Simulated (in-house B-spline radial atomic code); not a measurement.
**Excitations of Fr⁹⁺ as exact exchange is dialled in**

Aim: follow the lowest excitations, the threshold and the polarisability of Fr⁹⁺ as the share of exact exchange in a PBE hybrid goes from none to all.

The numbers are computed with in-house B-spline radial atomic code version 1 (linear response of a closed shell, each method with its own adiabatic kernel; spin-free one-electron X2C, finite nucleus; B-spline basis; no spin-orbit coupling, no double excitations; only terms of natural parity, (−1)^L, with L up to 3 are computed), except any that are marked as measured or tabulated.

### 1 What is computed

- element: francium (Z = 87)
- charge: +9
- configuration: [Xe] 4f14 5d10
- runs: 0 % exact exchange; 10 % exact exchange; 20 % exact exchange; 30 % exact exchange; 40 % exact exchange; 50 % exact exchange; 60 % exact exchange; 70 % exact exchange; 80 % exact exchange; 90 % exact exchange; 100 % exact exchange

The outer shells:

Fr⁹⁺
```
[Xe] core
4f [↑↓][↑↓][↑↓][↑↓][↑↓][↑↓][↑↓]
5d [↑↓][↑↓][↑↓][↑↓][↑↓]
```

Rows of excitations, here in order of energy, give L, multiplicity, 0 for full response or 1 for Tamm-Dancoff, hole, particle, weight of that channel, energy (hartree) and multipole strength; threshold is minus the highest occupied level of the method. polarisability lists the dipole (1), quadrupole (2) and octupole (3) values; f_sum adds the dipole strengths of the shells that respond, at most the outer three principal shells; real and imaginary give α at real and imaginary frequencies.

### 2 0 % exact exchange

Settings of the run:

```ini
Z = 87
electrons = 78.0
configuration = [Xe] 4f14 5d10
hamiltonian = x2c
method = pbeh
box_radius = 10.59
exact_exchange_fraction = 0.0
rms_radius = 5.6951
intervals = 68
```

Launch:

```
> python run_td.py task.json out
```

task.json lists these runs, among others, and the program works through them in turn.

Results of the run (chosen fields of its result record, rounded):

```text
status: converged
c6 [hartree bohr^6]: 4.521414
f_sum: 71.4804
imaginary [hartree, bohr^3]:
  u: [0.0, 0.949, 2.21, 3.79, 6.32, 9.49, 14.2, 22.1, 31.6, 47.4, 79.1, 158.0]
  alpha: [1.2853, 1.18978, 0.910116, 0.604729, 0.338047, 0.195631, 0.110655, 0.0583678, 0.0341872, 0.0181016, 0.00774116, 0.00230516]
real [hartree, bohr^3]: {"omega": [0.238, 0.595, 0.953, 1.31, 1.67, 1.91, 2.14], "alpha": [1.29195, 1.32831, 1.4035, 1.53562, 1.77737, 2.08102, 2.75637]}
excitations:
  - [2, 3, 0, "5d", "6s", 1.0, 1.47145, 0.0]
  - [2, 3, 1, "5d", "6s", 1.0, 1.47224, 0.0]
  - [2, 1, 0, "5d", "6s", 0.999, 1.51744, 1.4627]
  - [2, 1, 1, "5d", "6s", 1.0, 1.51851, 1.5427]
  - [1, 3, 0, "5d", "6p", 0.996, 2.3006, 0.0]
  - [1, 3, 1, "5d", "6p", 0.997, 2.30159, 0.0]
  - [3, 3, 0, "5d", "6p", 0.998, 2.31058, 0.0]
  - [3, 3, 1, "5d", "6p", 0.999, 2.31118, 0.0]
  - [3, 1, 0, "5d", "6p", 1.0, 2.3344, 5.9064]
  - [3, 1, 1, "5d", "6p", 1.0, 2.3345, 5.9029]
  - [1, 1, 0, "5d", "6p", 0.991, 2.38192, 1.195]
  - [1, 1, 1, "5d", "6p", 0.993, 2.38506, 1.2712]
  - [1, 3, 0, "5d", "5f", 0.997, 2.81465, 0.0]
  - [1, 3, 1, "5d", "5f", 0.997, 2.81661, 0.0]
  - [3, 3, 0, "5d", "5f", 0.999, 2.85456, 0.0]
  - [3, 3, 1, "5d", "5f", 0.999, 2.85569, 0.0]
  - [3, 1, 0, "5d", "5f", 0.999, 2.94362, 8.234]
  - [3, 1, 1, "5d", "5f", 1.0, 2.94571, 8.4728]
  - [0, 3, 0, "5d", "6d", 1.0, 3.29753, 0.0]
  - [0, 3, 1, "5d", "6d", 1.0, 3.29835, 0.0]
  - "... 76 more rows left out ..."
polarisability [au]: {"1": 1.285302, "2": 1.750399, "3": 3.235437}
threshold [hartree]: 6.291167
highest [hartree]: ["5d", -6.291167]
lowest_empty [hartree]: -4.795215
responding_from_n: 3
orbital_gaps [hartree]: {"5d-6s": 1.495953, "5d-6p": 2.334827, "5d-6d": 3.345683, "5d-5f": 2.897951}
```

Run time: 8.6 s. Hardware: 1 thread of Arm Neoverse N1, shared host; peak memory 0.24 GiB.

The first dipole-allowed state is 5d→6p ¹P, 64.815 eV (f = 1.20). Without spin-orbit coupling the levels of so heavy an atom are a model. α = 1.285 bohr³.

The same in eV, as far as full and Tamm-Dancoff orders agree and the box is not felt:

```csv
state,weight,full (eV),Tamm-Dancoff (eV),f
5d→6s ³D,1.00,40.040,40.062,-
5d→6s ¹D,1.00,41.292,41.321,-
5d→6p ³P,1.00,62.602,62.629,-
5d→6p ³F,1.00,62.874,62.890,-
5d→6p ¹F,1.00,63.522,63.525,-
5d→6p ¹P,0.99,64.815,64.901,1.20
5d→5f ³P,1.00,76.591,76.644,-
5d→5f ³F,1.00,77.676,77.707,-
5d→5f ¹F,1.00,80.100,80.157,-
5d→6d ³S,1.00,89.730,89.753,-
5d→6d ³D,1.00,90.640,90.646,-
5d→6d ¹D,1.00,91.262,91.280,-
5d→5f ¹P,0.98,92.057,93.884,9.14
5d→6d ¹S,0.99,96.170,96.679,-
```

### 3 10 % exact exchange

Settings: those of step 2 with these lines changed.

```diff
@@ -6,3 +6,3 @@
 box_radius = 10.59
-exact_exchange_fraction = 0.0
+exact_exchange_fraction = 0.1
 rms_radius = 5.6951
```

Results of the run:

```text
status: converged
c6 [hartree bohr^6]: 4.500593
f_sum: 71.4816
excitations:
  - [2, 3, 0, "5d", "6s", 0.999, 1.48805, 0.0]
  - [2, 3, 1, "5d", "6s", 1.0, 1.48887, 0.0]
  - [2, 1, 0, "5d", "6s", 0.999, 1.53426, 1.4797]
  - [2, 1, 1, "5d", "6s", 1.0, 1.53527, 1.5579]
  - [1, 3, 0, "5d", "6p", 0.995, 2.31629, 0.0]
  - [1, 3, 1, "5d", "6p", 0.997, 2.31732, 0.0]
  - [3, 3, 0, "5d", "6p", 0.998, 2.3288, 0.0]
  - [3, 3, 1, "5d", "6p", 0.999, 2.32942, 0.0]
  - "... 88 more rows left out ..."
polarisability [au]: {"1": 1.280476, "2": 1.7357, "3": 3.204083}
threshold [hartree]: 6.337802
highest [hartree]: ["5d", -6.337802]
lowest_empty [hartree]: -4.760297
orbital_gaps [hartree]: {"5d-6s": 1.577505, "5d-6p": 2.412879, "5d-6d": 3.416284, "5d-5f": 2.978574}
```

Wall time 11 s (1 thread of Arm Neoverse N1, shared host); peak memory 0.24 GiB.

The first dipole-allowed state is 5d→6p ¹P, 65.261 eV (f = 1.20). Without spin-orbit coupling the levels of so heavy an atom are a model. α = 1.280 bohr³.

### 4 20 % exact exchange

Settings: those of step 3 with these lines changed.

```diff
@@ -6,3 +6,3 @@
 box_radius = 10.59
-exact_exchange_fraction = 0.1
+exact_exchange_fraction = 0.2
 rms_radius = 5.6951
```

Results of the run:

```text
status: converged
c6 [hartree bohr^6]: 4.480041
f_sum: 71.4828
excitations:
  - [2, 3, 0, "5d", "6s", 0.999, 1.50465, 0.0]
  - [2, 3, 1, "5d", "6s", 1.0, 1.50552, 0.0]
  - [2, 1, 0, "5d", "6s", 0.999, 1.55108, 1.4968]
  - [2, 1, 1, "5d", "6s", 1.0, 1.55204, 1.5732]
  - [1, 3, 0, "5d", "6p", 0.995, 2.33188, 0.0]
  - [1, 3, 1, "5d", "6p", 0.996, 2.33295, 0.0]
  - [3, 3, 0, "5d", "6p", 0.998, 2.34702, 0.0]
  - [3, 3, 1, "5d", "6p", 0.998, 2.34768, 0.0]
  - [3, 1, 0, "5d", "6p", 1.0, 2.37128, 6.0103]
  - [3, 1, 1, "5d", "6p", 1.0, 2.37138, 6.0049]
  - [1, 1, 0, "5d", "6p", 0.991, 2.4146, 1.2073]
  - [1, 1, 1, "5d", "6p", 0.993, 2.4177, 1.2822]
  - [1, 3, 0, "5d", "5f", 0.997, 2.82637, 0.0]
  - [1, 3, 1, "5d", "5f", 0.996, 2.82835, 0.0]
  - [3, 3, 0, "5d", "5f", 0.998, 2.88127, 0.0]
  - [3, 3, 1, "5d", "5f", 0.998, 2.88259, 0.0]
  - "... 80 more rows left out ..."
polarisability [au]: {"1": 1.275713, "2": 1.72127, "3": 3.173288}
threshold [hartree]: 6.384528
highest [hartree]: ["5d", -6.384528]
lowest_empty [hartree]: -4.725443
orbital_gaps [hartree]: {"5d-6s": 1.659085, "5d-6p": 2.490852, "5d-6d": 3.48664, "5d-5f": 3.059107}
```

Wall time 11 s (1 thread of Arm Neoverse N1, shared host); peak memory 0.24 GiB.

The first dipole-allowed state is 5d→6p ¹P, 65.705 eV (f = 1.21). Without spin-orbit coupling the levels of so heavy an atom are a model. α = 1.276 bohr³.

### 5 30 % exact exchange

Settings: those of step 4 with these lines changed.

```diff
@@ -6,3 +6,3 @@
 box_radius = 10.59
-exact_exchange_fraction = 0.2
+exact_exchange_fraction = 0.3
 rms_radius = 5.6951
```

Results of the run:

```text
status: converged
c6 [hartree bohr^6]: 4.459753
f_sum: 71.484
excitations:
  - [2, 3, 0, "5d", "6s", 0.999, 1.52125, 0.0]
  - [2, 3, 1, "5d", "6s", 1.0, 1.52217, 0.0]
  - [2, 1, 0, "5d", "6s", 0.999, 1.5679, 1.514]
  - [2, 1, 1, "5d", "6s", 1.0, 1.56882, 1.5885]
  - [1, 3, 0, "5d", "6p", 0.995, 2.34737, 0.0]
  - [1, 3, 1, "5d", "6p", 0.996, 2.3485, 0.0]
  - [3, 3, 0, "5d", "6p", 0.998, 2.36523, 0.0]
  - [3, 3, 1, "5d", "6p", 0.998, 2.36593, 0.0]
  - [3, 1, 0, "5d", "6p", 1.0, 2.38972, 6.0636]
  - [3, 1, 1, "5d", "6p", 1.0, 2.38984, 6.0572]
  - [1, 1, 0, "5d", "6p", 0.991, 2.4308, 1.2132]
  - [1, 1, 1, "5d", "6p", 0.993, 2.43389, 1.2876]
  - "... 84 more rows left out ..."
polarisability [au]: {"1": 1.271014, "2": 1.7071, "3": 3.143039}
threshold [hartree]: 6.431345
highest [hartree]: ["5d", -6.431345]
lowest_empty [hartree]: -4.690656
orbital_gaps [hartree]: {"5d-6s": 1.740688, "5d-6p": 2.568741, "5d-6d": 3.556749, "5d-5f": 3.139549}
```

It took 11 s on 1 thread of Arm Neoverse N1, shared host; peak memory 0.24 GiB.

The first dipole-allowed state is 5d→6p ¹P, 66.145 eV (f = 1.21). Without spin-orbit coupling the levels of so heavy an atom are a model. α = 1.271 bohr³.

### 6 40 % exact exchange

Settings: those of step 5 with these lines changed.

```diff
@@ -6,3 +6,3 @@
 box_radius = 10.59
-exact_exchange_fraction = 0.3
+exact_exchange_fraction = 0.4
 rms_radius = 5.6951
```

Results of the run:

```text
status: converged
c6 [hartree bohr^6]: 4.439724
f_sum: 71.4852
excitations:
  - [2, 3, 0, "5d", "6s", 0.999, 1.53785, 0.0]
  - [2, 3, 1, "5d", "6s", 0.999, 1.53883, 0.0]
  - [2, 1, 0, "5d", "6s", 0.999, 1.58473, 1.5312]
  - [2, 1, 1, "5d", "6s", 1.0, 1.58561, 1.6039]
  - [1, 3, 0, "5d", "6p", 0.994, 2.36277, 0.0]
  - [1, 3, 1, "5d", "6p", 0.996, 2.36397, 0.0]
  - [3, 3, 0, "5d", "6p", 0.997, 2.38344, 0.0]
  - [3, 3, 1, "5d", "6p", 0.998, 2.38419, 0.0]
  - [3, 1, 0, "5d", "6p", 1.0, 2.40816, 6.1179]
  - [3, 1, 1, "5d", "6p", 1.0, 2.4083, 6.1104]
  - [1, 1, 0, "5d", "6p", 0.991, 2.44691, 1.219]
  - [1, 1, 1, "5d", "6p", 0.993, 2.45001, 1.293]
  - [1, 3, 0, "5d", "5f", 0.996, 2.83791, 0.0]
  - [1, 3, 1, "5d", "5f", 0.996, 2.83995, 0.0]
  - [3, 3, 0, "5d", "5f", 0.998, 2.90794, 0.0]
  - [3, 3, 1, "5d", "5f", 0.998, 2.90953, 0.0]
  - "... 80 more rows left out ..."
polarisability [au]: {"1": 1.266377, "2": 1.693184, "3": 3.113326}
threshold [hartree]: 6.47825
highest [hartree]: ["5d", -6.47825]
lowest_empty [hartree]: -4.655939
orbital_gaps [hartree]: {"5d-6s": 1.822311, "5d-6p": 2.646544, "5d-6d": 3.626607, "5d-5f": 3.219897}
```

Wall time 12 s (1 thread of Arm Neoverse N1, shared host); peak memory 0.24 GiB.

Lowest ¹P state: 5d→6p ¹P at 66.584 eV, oscillator strength 1.22. Without spin-orbit coupling the levels of so heavy an atom are a model. α = 1.266 bohr³.

(Continued in part 2 of 2.)
